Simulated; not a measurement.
# HfS5: a trial structure relaxed

Where does this trial cell of HfS5 go when cell and atoms are let free?

Computed with an electronic-structure code (DFT PBE, scalar-relativistic, plane waves, PAW, unless a step's input says otherwise).

### 1 The structure to begin with

Symmetry: F-43m, No. 216, cubic system. Conventional cell: a = 8.127 Å, b = 8.127 Å, c = 8.127 Å, α = 90.00°, β = 90.00°, γ = 90.00°. Hf (site symmetry -43m) is surrounded by 16 S at 3.37 to 3.52 Å. S (site symmetry -43m) is surrounded by 12 S at 3.37 Å and 4 Hf at 3.52 Å. S (site symmetry 3m) is surrounded by 9 S at 2.87 to 3.37 Å and 3 Hf at 3.37 Å.

As a file:

```
Hf S
1.0
     0.00000    4.06330    4.06330
     4.06330    0.00000    4.06330
     4.06330    4.06330    0.00000
Hf S
1 5
Direct
  0.00000 0.00000 0.00000
  0.25000 0.25000 0.25000
  0.12500 0.62500 0.62500
  0.62500 0.62500 0.62500
  0.62500 0.12500 0.62500
  0.62500 0.62500 0.12500
```

A structure generator made this guess: species swapped into a database cell of HoCu5 (F-43m, No. 216), with Hf on the Ho sites and S on the Cu sites. Lengths come from tabulated atomic sizes and are only a guess.

### 2 The guess as it stands, on a coarse mesh

input.yaml reads:

```yaml
crystal:
  lattice:
    - [0.0, 4.06330373, 4.06330373]
    - [4.06330373, 0.0, 4.06330373]
    - [4.06330373, 4.06330373, 0.0]
  atoms:
    - { symbol: Hf, position: [0.0, 0.0, 0.0] }
    - { symbol: S, position: [0.25, 0.25, 0.25] }
    - { symbol: S, position: [0.125, 0.625, 0.625] }
    - { symbol: S, position: [0.625, 0.625, 0.625] }
    - { symbol: S, position: [0.625, 0.125, 0.625] }
    - { symbol: S, position: [0.625, 0.625, 0.125] }
basis:
  ecutwfc: 420
kpoints:
  mp_grid: { grid: [4, 4, 4] }
hamiltonian:
  xc: pbe
scf:
  occupations: { method: gaussian, width: 0.1 }
  lower_state_search: "off"
output:
  forces: true
  stress: true
  eigenvalues: true
```

On the command line:

```sh
dft run input.yaml --threads 1 --pin off --max-ram 2560MiB --backend cpu --events-out ev --progress --plain --runs-dir out
```

Standard output, cut to the lines that bear on the results:

```text
[...]
SCF converged after 7 iterations
Free energy (F): -20226.287058 eV
[...]
E sigma→0 (E₀):  -20226.265380 eV
Entropy (-TS):   -0.043356 eV (-7.226 meV/atom)
Fermi energy:    7.467516 eV
[...]
--- Forces (eV/Å), atoms counted from 1 ---
  atom   1  Hf     0.00000000    -0.00000000     0.00000000
  atom   2  S      0.00000000    -0.00000000     0.00000000
  atom   3  S      0.13625215    -0.13625215    -0.13625215
  atom   4  S      0.13625215     0.13625215     0.13625215
  atom   5  S     -0.13625215     0.13625215    -0.13625215
  atom   6  S     -0.13625215    -0.13625215     0.13625215
[...]
--- Stress (GPa, compression-positive) ---
      -15.020095       0.000000       0.000000
        0.000000     -15.020095      -0.000000
        0.000000      -0.000000     -15.020095
  P = ⅓ Tr σ = -15.0201 GPa (-150.201 kbar)
--- Band table (eV; the first three rows and the last of 8) ---
[...]
```

Run time: 5.3 s. Hardware: 1 thread of Intel Xeon at 2.50GHz (Skylake/Cascade Lake), shared host; peak memory 0.37 GiB.

The probe gives pressure -15.0 GPa, largest force 0.24 eV/Å, gap on this mesh none (metal). A cheap, loose relaxation comes first.

### 3 Coarse relaxation

input.yaml: that of step 2 with these lines changed.

```diff
@@ -25 +25,6 @@
   eigenvalues: true
+relax:
+  adjacent_minimum: "off"
+  f_tol: 0.04
+  max_steps: 70
+  cell: { stress_tol: 0.4 }
```

On the command line:

```sh
dft run input.yaml --threads 1 --pin off --max-ram 2560MiB --backend cpu --events-out ev --progress --plain --runs-dir out
```

Standard output:

```text
Warning: RAYON_NUM_THREADS=1 ignored (pool sized by the plan → 1); use --threads N
Engine: dft, x86_64-unknown-linux-gnu
Pseudopotentials: kind: paw
Pseudopotential: Hf, paw, valence charge 26, recommended cutoff 420 eV (normal), Hf.paw
Pseudopotential: S, paw, valence charge 6, recommended cutoff 420 eV (normal), S.paw
Functional definition: PBE
  parameter kappa = 0.804
  parameter beta = 0.06672455060314922
  exchange = pbe_x(kappa = kappa, mu = beta*pi^2/3)
  correlation = pbe_c(beta = beta)
Crystal: 6 atoms, lattice volume = 134.174 Å³
Basis set: ecut = 420 eV, 2685 PW (Γ), exchange–correlation on 80×80×80 points (8 copies of the dense FFT grid, shifted against one another)
Bands: 34, of which v1, the nominal top of the filled ones, is band 28 counted from 1 (27 counted from 0)
Symmetry: 24 space group operations
Space group: F-43m (ITA 216), of the structure as read, at distance tolerance 5.1e-5 Å
k-points: 8 of 64 (time reversal used)
Non-local potential: Hf, projectors of the file, l = 0: 3, l = 1: 2, l = 2: 2, l = 3: 3
Non-local potential: S, projectors of the file, l = 0: 2, l = 1: 2, l = 2: 2
PAW form: soft (Blöchl's): semilocal exchange-correlation on the pseudo side does not see the compensation charge
PAW one-centre angular grid: Hf, 590 points (default); XC on 64 Gauss nodes
PAW one-centre angular grid: S, 110 points (default); XC on 64 Gauss nodes
Initial density: superposition of atomic densities (neutral atoms: chi_scale 0, normalization atom), corrected by the library's trained network
Initial wavefunctions: pseudopotential atomic-orbital guess
Functional: x = pbe(κ = 0.804, μ = 0.2195149727645171), c = pbe(β = 0.06672455060314922)
SCF iter   1: F=—  HF=-20226.287991 eV  |F-HF|=—  |Δ(HF+E_count)|=         —  Δρ=3.83e-3  dr2=1.81e-2  ethr=1.77e-3  ⟨swp⟩=5.2  Hψ=944  notcnv=0
preconditioner: auto → Kerker (q_TF=auto, 2.359 Å⁻¹)  [metal: Δε(μ)=0.061 eV  Ē_g=9.070 eV  σ=0.100 eV  W_gap=0.32  n_scr=26 (ndim 8)  ℏωp=22.2 eV  f_vac=0.000  D(μ)=8.44/eV (n_scr^D=88)]
SCF iter   2: F=—  HF=-20226.287801 eV  |F-HF|=—  |Δ(HF+E_count)|=   1.90e-4  Δρ=2.10e-3  dr2=5.99e-3  ethr=3.23e-5  ⟨swp⟩=2.0  Hψ=368  notcnv=0
SCF iter   3: F=—  HF=-20226.287100 eV  |F-HF|=—  |Δ(HF+E_count)|=   7.00e-4  Δρ=2.99e-4  dr2=9.15e-5  ethr=1.07e-5  ⟨swp⟩=2.1  Hψ=363  notcnv=0
SCF iter   4: F=—  HF=-20226.287104 eV  |F-HF|=—  |Δ(HF+E_count)|=   3.28e-6  Δρ=1.46e-4  dr2=3.79e-5  ethr=1.63e-7  ⟨swp⟩=2.2  Hψ=486  notcnv=0
SCF iter   5: F=—  HF=-20226.287057 eV  |F-HF|=—  |Δ(HF+E_count)|=   4.68e-5  Δρ=5.20e-5  dr2=3.51e-6  ethr=6.77e-8  ⟨swp⟩=2.1  Hψ=481  notcnv=0
SCF iter   6: F=—  HF=-20226.287058 eV  |F-HF|=—  |Δ(HF+E_count)|=   1.21e-6  Δρ=1.03e-5  dr2=1.89e-7  ethr=6.26e-9  ⟨swp⟩=2.1  Hψ=424  notcnv=0
SCF iter   7: F=-20226.287058 eV  HF=-20226.287058 eV  |F-HF|=1.08e-8  |Δ(HF+E_count)|=   5.12e-8  Δρ=3.46e-6  dr2=2.11e-8  ethr=1.79e-10  ⟨swp⟩=6.6  Hψ=1054  notcnv=0
SCF 1 converged in 7 iterations: F = -20226.287058 eV  dr2 = 2.11e-8
relax step   1: F+E_penalty+E_count = -20226.28705824 eV  Δ(F+E_penalty+E_count) = +0.000e0 eV  max|allowed force component| = 1.363e-1 eV/Å  Δτ_max = 0.0000 Å  P = -15.020 GPa  Ω = 134.174 Å³  (7 SCF iters, dr2 threshold 1.00e-7 eV, accepted)
Crystal: 6 atoms, lattice volume = 115.492 Å³
Basis set: ecut = 420 eV, 2229 PW (Γ), exchange–correlation on 80×80×80 points (8 copies of the dense FFT grid, shifted against one another)
Initial density: handed on by an earlier stage of this run
Initial wavefunctions: those handed on with the density
iter 1 solved again at ethr=2.29e-3 eV; its pass at ethr=3.10e-3 eV (dr2=1.28e0 eV) is discarded
SCF iter   1: F=—  HF=-20228.035796 eV  |F-HF|=—  |Δ(HF+E_count)|=         —  Δρ=1.76e-2  dr2=1.29e0  ethr=2.29e-3  ⟨swp⟩=1.0  Hψ=1513  notcnv=0
preconditioner: auto → Resta (q_TF=auto, 2.418 Å⁻¹)  ε∞=7.2  [insulator: Δε(μ)=0.177 eV  Ē_g=9.579 eV  σ=0.100 eV  W_gap=0.74  n_scr=26 (ndim 8)  ℏωp=23.9 eV  f_vac=0.000  D(μ)=3.91/eV (n_scr^D=26)  ε∞_Penn≈7.2]
SCF iter   2: F=—  HF=-20227.891479 eV  |F-HF|=—  |Δ(HF+E_count)|=   1.44e-1  Δρ=8.06e-3  dr2=2.61e-1  ethr=2.29e-3  ⟨swp⟩=1.8  Hψ=291  notcnv=0
SCF iter   3: F=—  HF=-20227.851719 eV  |F-HF|=—  |Δ(HF+E_count)|=   3.98e-2  Δρ=1.73e-3  dr2=9.32e-3  ethr=4.66e-4  ⟨swp⟩=2.2  Hψ=435  notcnv=0
SCF iter   4: F=—  HF=-20227.848822 eV  |F-HF|=—  |Δ(HF+E_count)|=   2.90e-3  Δρ=9.88e-4  dr2=1.38e-3  ethr=1.66e-5  ⟨swp⟩=2.0  Hψ=464  notcnv=0  defer=1
SCF iter   5: F=—  HF=-20227.849019 eV  |F-HF|=—  |Δ(HF+E_count)|=   1.96e-4  Δρ=2.40e-4  dr2=1.78e-4  ethr=2.46e-6  ⟨swp⟩=2.1  Hψ=470  notcnv=0  defer=1
SCF iter   6: F=—  HF=-20227.849031 eV  |F-HF|=—  |Δ(HF+E_count)|=   1.25e-5  Δρ=9.51e-5  dr2=2.94e-5  ethr=3.18e-7  ⟨swp⟩=2.0  Hψ=425  notcnv=0  defer=2
SCF iter   7: F=-20227.849028 eV  HF=-20227.849029 eV  |F-HF|=2.74e-7  |Δ(HF+E_count)|=   2.56e-6  Δρ=1.25e-5  dr2=3.18e-7  ethr=1.07e-9  ⟨swp⟩=5.2  Hψ=1144  notcnv=0
SCF 2 converged in 7 iterations: F = -20227.849028 eV  dr2 = 3.18e-7
relax step   2: F+E_penalty+E_count = -20227.84902848 eV  Δ(F+E_penalty+E_count) = -1.562e0 eV  max|allowed force component| = 1.048e-1 eV/Å  Δτ_max = 0.0159 Å  P = -10.637 GPa  Ω = 115.492 Å³  energy of the carried Pulay correction = +9.181e-4 eV  (7 SCF iters, dr2 threshold 6.00e-7 eV, accepted)
Crystal: 6 atoms, lattice volume = 98.632 Å³
Basis set: ecut = 420 eV, 1917 PW (Γ), exchange–correlation on 80×80×80 points (8 copies of the dense FFT grid, shifted against one another)
iter 1 solved again at ethr=2.10e-3 eV; its pass at ethr=3.10e-3 eV (dr2=1.18e0 eV) is discarded
SCF iter   1: F=—  HF=-20228.678497 eV  |F-HF|=—  |Δ(HF+E_count)|=         —  Δρ=1.88e-2  dr2=1.17e0  ethr=2.10e-3  ⟨swp⟩=1.0  Hψ=1430  notcnv=0
preconditioner: auto → Resta (q_TF=auto, 2.483 Å⁻¹)  ε∞=7.5  [insulator: Δε(μ)=0.285 eV  Ē_g=10.199 eV  σ=0.100 eV  W_gap=0.81  n_scr=26 (ndim 8)  ℏωp=25.9 eV  f_vac=0.000  D(μ)=2.87/eV (n_scr^D=14)  ε∞_Penn≈7.5]
SCF iter   2: F=—  HF=-20228.526769 eV  |F-HF|=—  |Δ(HF+E_count)|=   1.52e-1  Δρ=8.90e-3  dr2=2.54e-1  ethr=2.10e-3  ⟨swp⟩=2.1  Hψ=322  notcnv=0
SCF iter   3: F=—  HF=-20228.482268 eV  |F-HF|=—  |Δ(HF+E_count)|=   4.45e-2  Δρ=2.04e-3  dr2=1.04e-2  ethr=4.54e-4  ⟨swp⟩=2.6  Hψ=450  notcnv=0
SCF iter   4: F=—  HF=-20228.477037 eV  |F-HF|=—  |Δ(HF+E_count)|=   5.23e-3  Δρ=1.14e-3  dr2=1.60e-3  ethr=1.86e-5  ⟨swp⟩=2.0  Hψ=491  notcnv=0  defer=2
SCF iter   5: F=—  HF=-20228.477207 eV  |F-HF|=—  |Δ(HF+E_count)|=   1.71e-4  Δρ=3.70e-4  dr2=3.92e-4  ethr=2.87e-6  ⟨swp⟩=2.0  Hψ=483  notcnv=0  defer=2
SCF iter   6: F=—  HF=-20228.477134 eV  |F-HF|=—  |Δ(HF+E_count)|=   7.32e-5  Δρ=1.04e-4  dr2=3.01e-5  ethr=7.01e-7  ⟨swp⟩=2.0  Hψ=297  notcnv=0  defer=2
SCF iter   7: F=—  HF=-20228.477130 eV  |F-HF|=—  |Δ(HF+E_count)|=   4.39e-6  Δρ=2.24e-5  dr2=1.10e-6  ethr=5.37e-8  ⟨swp⟩=2.5  Hψ=403  notcnv=0  defer=2
SCF iter   8: F=-20228.477130 eV  HF=-20228.477130 eV  |F-HF|=3.65e-8  |Δ(HF+E_count)|=   1.23e-7  Δρ=4.25e-6  dr2=4.70e-8  ethr=1.07e-9  ⟨swp⟩=7.0  Hψ=1040  notcnv=0
SCF 3 converged in 8 iterations: F = -20228.477130 eV  dr2 = 4.70e-8
relax step   3: F+E_penalty+E_count = -20228.47712964 eV  Δ(F+E_penalty+E_count) = -6.281e-1 eV  max|allowed force component| = 1.001e-1 eV/Å  Δτ_max = 0.0226 Å  P = +0.437 GPa  Ω = 98.632 Å³  energy of the carried Pulay correction = +1.874e-3 eV  (8 SCF iters, dr2 threshold 6.00e-7 eV, accepted)
Crystal: 6 atoms, lattice volume = 99.148 Å³
iter 1 solved again at ethr=7.08e-6 eV; its pass at ethr=3.10e-3 eV (dr2=3.97e-3 eV) is discarded
SCF iter   1: F=—  HF=-20228.482041 eV  |F-HF|=—  |Δ(HF+E_count)|=         —  Δρ=1.22e-3  dr2=3.77e-3  ethr=7.08e-6  ⟨swp⟩=2.1  Hψ=1205  notcnv=0
preconditioner: auto → Resta (q_TF=auto, 2.481 Å⁻¹)  ε∞=7.5  [insulator: Δε(μ)=0.192 eV  Ē_g=10.151 eV  σ=0.100 eV  W_gap=0.70  n_scr=26 (ndim 8)  ℏωp=25.8 eV  f_vac=0.000  D(μ)=3.07/eV (n_scr^D=14)  ε∞_Penn≈7.5]
SCF iter   2: F=—  HF=-20228.481524 eV  |F-HF|=—  |Δ(HF+E_count)|=   5.17e-4  Δρ=6.20e-4  dr2=9.24e-4  ethr=6.73e-6  ⟨swp⟩=1.6  Hψ=277  notcnv=0
SCF iter   3: F=—  HF=-20228.481367 eV  |F-HF|=—  |Δ(HF+E_count)|=   1.57e-4  Δρ=1.19e-4  dr2=2.03e-5  ethr=1.65e-6  ⟨swp⟩=2.1  Hψ=431  notcnv=0
SCF iter   4: F=—  HF=-20228.481357 eV  |F-HF|=—  |Δ(HF+E_count)|=   1.05e-5  Δρ=7.28e-5  dr2=4.61e-6  ethr=3.63e-8  ⟨swp⟩=2.0  Hψ=486  notcnv=0
iter 5 did not close the SCF: its close was put off for the readings that it lacked (scf_convergence_deferred on its scf_iter line)
SCF iter   5: F=-20228.481357 eV  HF=-20228.481357 eV  |F-HF|=4.59e-8  |Δ(HF+E_count)|=   4.43e-7  Δρ=1.14e-5  dr2=1.13e-7  ethr=8.23e-9  ⟨swp⟩=2.0  Hψ=483  notcnv=0
SCF iter   6: F=-20228.481357 eV  HF=-20228.481357 eV  |F-HF|=1.46e-11  |Δ(HF+E_count)|=   6.16e-9  Δρ=2.11e-6  dr2=3.85e-9  ethr=2.01e-10  ⟨swp⟩=1.9  Hψ=846  notcnv=0
SCF 4 converged in 6 iterations: F = -20228.481357 eV  dr2 = 3.85e-9
relax step   4: F+E_penalty+E_count = -20228.48135706 eV  Δ(F+E_penalty+E_count) = -4.227e-3 eV  max|allowed force component| = 1.213e-2 eV/Å  Δτ_max = 0.0139 Å  P = -0.155 GPa  Ω = 99.148 Å³  energy of the carried Pulay correction = +1.842e-3 eV  (6 SCF iters, dr2 threshold 6.00e-7 eV, accepted)
Basis set: ecut = 420 eV, 1917 PW (Γ), exchange–correlation on 72×72×72 points (8 copies of the dense FFT grid, shifted against one another)
Initial wavefunctions: pseudopotential atomic-orbital guess (no wavefunctions were taken with the density)
iter 1 solved again at ethr=2.17e-7 eV; its pass at ethr=3.10e-3 eV (dr2=1.21e-4 eV) is discarded
SCF iter   1: F=—  HF=-20228.479571 eV  |F-HF|=—  |Δ(HF+E_count)|=         —  Δρ=1.15e-4  dr2=1.22e-6  ethr=2.17e-7  ⟨swp⟩=3.0  Hψ=1712  notcnv=0
preconditioner: auto → Resta (q_TF=auto, 2.481 Å⁻¹)  ε∞=7.5  [insulator: Δε(μ)=0.202 eV  Ē_g=10.152 eV  σ=0.100 eV  W_gap=0.72  n_scr=26 (ndim 8)  ℏωp=25.8 eV  f_vac=0.000  D(μ)=3.06/eV (n_scr^D=14)  ε∞_Penn≈7.5]
SCF iter   2: F=—  HF=-20228.479591 eV  |F-HF|=—  |Δ(HF+E_count)|=   2.03e-5  Δρ=8.75e-5  dr2=3.64e-6  ethr=2.18e-9  ⟨swp⟩=2.6  Hψ=502  notcnv=0
SCF iter   3: F=—  HF=-20228.479591 eV  |F-HF|=—  |Δ(HF+E_count)|=   7.04e-8  Δρ=4.39e-5  dr2=5.67e-7  ethr=2.18e-9  ⟨swp⟩=2.0  Hψ=486  notcnv=0
SCF iter   4: F=—  HF=-20228.479591 eV  |F-HF|=—  |Δ(HF+E_count)|=   3.03e-7  Δρ=1.19e-5  dr2=3.57e-8  ethr=1.01e-9  ⟨swp⟩=2.0  Hψ=473  notcnv=0
iter 5 did not close the SCF: its close was put off for the readings that it lacked (scf_convergence_deferred on its scf_iter line)
SCF iter   5: F=-20228.479591 eV  HF=-20228.479591 eV  |F-HF|=9.46e-10  |Δ(HF+E_count)|=   3.17e-8  Δρ=2.41e-6  dr2=1.65e-9  ethr=6.37e-11  ⟨swp⟩=2.0  Hψ=486  notcnv=0
SCF iter   6: F=-20228.479591 eV  HF=-20228.479591 eV  |F-HF|=4.00e-11  |Δ(HF+E_count)|=   1.36e-9  Δρ=2.80e-7  dr2=2.36e-11  ethr=2.95e-12  ⟨swp⟩=2.0  Hψ=870  notcnv=0
SCF 5 converged in 6 iterations: F = -20228.479591 eV  dr2 = 2.36e-11
relax step   5: F+E_penalty+E_count = -20228.47959133 eV  Δ(F+E_penalty+E_count) = +1.766e-3 eV  max|allowed force component| = 1.213e-2 eV/Å  Δτ_max = 0.0000 Å  P = -0.156 GPa  Ω = 99.148 Å³  stress off target by 1.56e-1 GPa  SCF on the basis re-selected at this cell (its energy is not comparable with the rows above)  (6 SCF iters)
basis re-selected at this cell: Δ(F+E_penalty+E_count) = +1.766e-3 eV, ΔP = -0.001 GPa vs the last step (what re-selecting the basis moved, of the pressure what is left beyond the Pulay correction that the steps carried, after the strain that the cell walked since its last selection, with what the two solves' SCF thresholds leave and, on support functions, any second-order correction that the steps lacked; it is no measure of the basis error at this ecutwfc). The dense FFT grid was sized anew with the basis: this SCF ran on 36×36×36 points, the steps before it on 40×40×40, so part of this shift can come from that change (see relax.cell in the input reference). This SCF's stress stands 1.56e-1 GPa from its target on what of the cell is left free (relax.cell.stress_tol is 4.00e-1 GPa) and its largest allowed force component is 1.21e-2 eV/Å (relax.f_tol is 4.00e-2 eV/Å): within both
SCF converged after 6 iterations
Free energy (F): -20228.479591 eV
Harris-Foulkes:  -20228.479591 eV  (|F-HF|=4.00e-11)
Internal energy: -20228.464313 eV  (E = F + TS)
E sigma→0 (E₀):  -20228.471952 eV
Entropy (-TS):   -0.015278 eV (-2.546 meV/atom)
Fermi energy:    12.164626 eV
--- Per-component energies (eV) ---
  E_band       = -43.780122
  E_kinetic    = 944.709464
  E_local      = -6960.004622  (includes V_loc(G=0)·N_el)
  E_nonlocal   = -1099.429038
  E_hartree    = 3180.030055
  E_xc         = -781.295982
  E_vxc        = -698.405040  (∫ρ·V_xc dr)
  E_paw        = -9923.638428  (= ΣΔE_a)
  E_vpaw       = 1409.288755  (= ΣTr[D̂ρ^β])
  E_aug_tail   = 0.000006  (compensation charges beyond the density's cutoff)
  E_ewald      = -5588.835768
  E_smearing   = -0.015278  (= −TS)
  E_closure    = 0.000000  (closes the sum)
  Σ components = -20228.479591   (vs F -20228.479591, Δ=0.00e0)
--- Forces (eV/Å), atoms counted from 1 ---
  atom   1  Hf     0.00000000    -0.00000000    -0.00000000
  atom   2  S      0.00000000    -0.00000000     0.00000000
  atom   3  S      0.01213002    -0.01213002    -0.01213002
  atom   4  S      0.01213002     0.01213002     0.01213002
  atom   5  S     -0.01213002     0.01213002    -0.01213002
  atom   6  S     -0.01213002    -0.01213002     0.01213002
  max |Σ_I F_I| component: 7.81e-17 eV/Å
--- Stress (GPa, compression-positive) ---
       -0.156045       0.000000       0.000000
        0.000000      -0.156045      -0.000000
        0.000000       0.000000      -0.156045
  P = ⅓ Tr σ = -0.1560 GPa (-1.560 kbar)
--- Band table (eV; the first three rows and the last of 8) ---
  k-point 0: bands = ["-51.5404", "-20.0578", "-20.0578", "-20.0578", "-4.8639", "-1.5424", "-1.5424", "-1.5424", "-1.5364", "-1.5323", "-1.5323", "-1.5323", "0.3065", "0.3065", "0.3065", "0.8143", "3.2685", "5.4800", "5.4800", "5.4800", "7.0601", "7.0601", "10.2030", "10.2030", "10.2030", "12.9278", "13.5949", "13.5949", "13.5949", "14.4887", "14.4887", "14.4887", "15.0556", "15.0556"]
  k-point 1: bands = ["-51.5403", "-20.0600", "-20.0580", "-20.0580", "-4.4985", "-1.5547", "-1.5400", "-1.5400", "-1.5345", "-1.5333", "-1.5333", "-1.5323", "-1.0436", "0.2004", "0.2004", "0.7914", "4.2230", "5.8016", "5.8016", "6.5909", "7.3256", "7.3256", "9.6253", "10.4704", "10.4704", "12.0871", "12.0871", "12.6498", "13.6346", "14.0258", "14.1758", "14.1758", "14.8903", "14.8903"]
  k-point 2: bands = ["-51.5403", "-20.0623", "-20.0583", "-20.0583", "-3.8837", "-2.2595", "-1.5372", "-1.5372", "-1.5344", "-1.5344", "-1.5323", "-1.5322", "-1.5291", "0.1016", "0.1016", "0.6999", "4.6610", "6.0301", "6.0301", "8.2444", "8.2444", "8.7949", "9.1825", "9.4318", "9.4318", "11.1365", "12.0241", "12.0241", "13.3469", "13.6754", "13.7076", "13.7076", "14.7671", "14.7671"]
  k-point 7: bands = ["-51.5403", "-20.0610", "-20.0604", "-20.0594", "-3.2203", "-2.7446", "-1.5384", "-1.5380", "-1.5359", "-1.5349", "-1.5341", "-1.5335", "-1.5316", "-0.6945", "-0.2191", "0.9692", "5.9659", "6.2162", "6.2164", "8.1693", "8.5863", "8.8463", "9.0001", "9.1649", "10.2722", "11.5354", "11.8009", "12.1197", "12.4193", "12.6062", "12.7446", "13.8736", "14.3293", "14.5637"]
--- Relaxed structure (4 steps of the walk, 4 accepted, 1 SCFs on fresh bases) ---
  F+E_penalty+E_count = -20228.47959133 eV   max|allowed force component| = 1.213e-2 eV/Å   (the final SCF, on the basis selected at the relaxed cell)
  cell:  # Å, volume = 99.1483 Å³
    - [-6.522076202106355e-33, 3.6735427465838106, 3.6735427465838106]
    - [3.6735427465838106, -5.604909236185148e-33, 3.6735427465838106]
    - [3.6735427465838106, 3.6735427465838106, -1.0700281269080739e-32]
  atoms:
    - { symbol: Hf, position: [-2.1346219618891381e-19, 2.846162615852183e-19, -2.134621961889127e-19] }
    - { symbol: S, position: [0.24999999999999997, 0.24999999999999997, 0.24999999999999997] }
    - { symbol: S, position: [0.11974471513995655, 0.6267517616200144, 0.6267517616200144] }
    - { symbol: S, position: [0.6267517616200144, 0.6267517616200144, 0.6267517616200144] }
    - { symbol: S, position: [0.6267517616200144, 0.11974471513995655, 0.6267517616200144] }
    - { symbol: S, position: [0.6267517616200144, 0.6267517616200144, 0.11974471513995655] }
```

Wall time 27 s (1 thread of Intel Xeon at 2.50GHz (Skylake/Cascade Lake), shared host); peak memory 0.39 GiB.

The steps of the relaxation:

```
step  energy from step 1 (eV/cell)  largest force component (eV/Å)  pressure (GPa)  volume (Å³)
   1                        0.0000                          0.1363          -15.02       134.17
   2                       -1.5620                          0.1048          -10.64       115.49
   3                       -2.1901                          0.1001            0.44        98.63
   4                       -2.1943                          0.0121           -0.16        99.15
   5                       -2.1925                          0.0121           -0.16        99.15
```

Step 1 is the start. Step 5 repeats the geometry before it on a plane-wave basis chosen anew for that cell, so its energy need not be comparable with the rows above.

Lengths and angles in the start's conventional setting:

|  | before | after | change |
| --- | --- | --- | --- |
| a (Å) | 8.127 | 7.347 | -9.6 % |
| b (Å) | 8.127 | 7.347 | -9.6 % |
| c (Å) | 8.127 | 7.347 | -9.6 % |
| volume (Å³/atom) | 22.36 | 16.52 | -26.1 % |
| shortest distance (Å) | 2.873 | 2.561 | -10.9 % |
| space group (0.01 Å) | F-43m | F-43m | same |

The run keeps the 24 symmetry operations of the start, so it could not have lowered the symmetry.

[end of part 1 of 2]
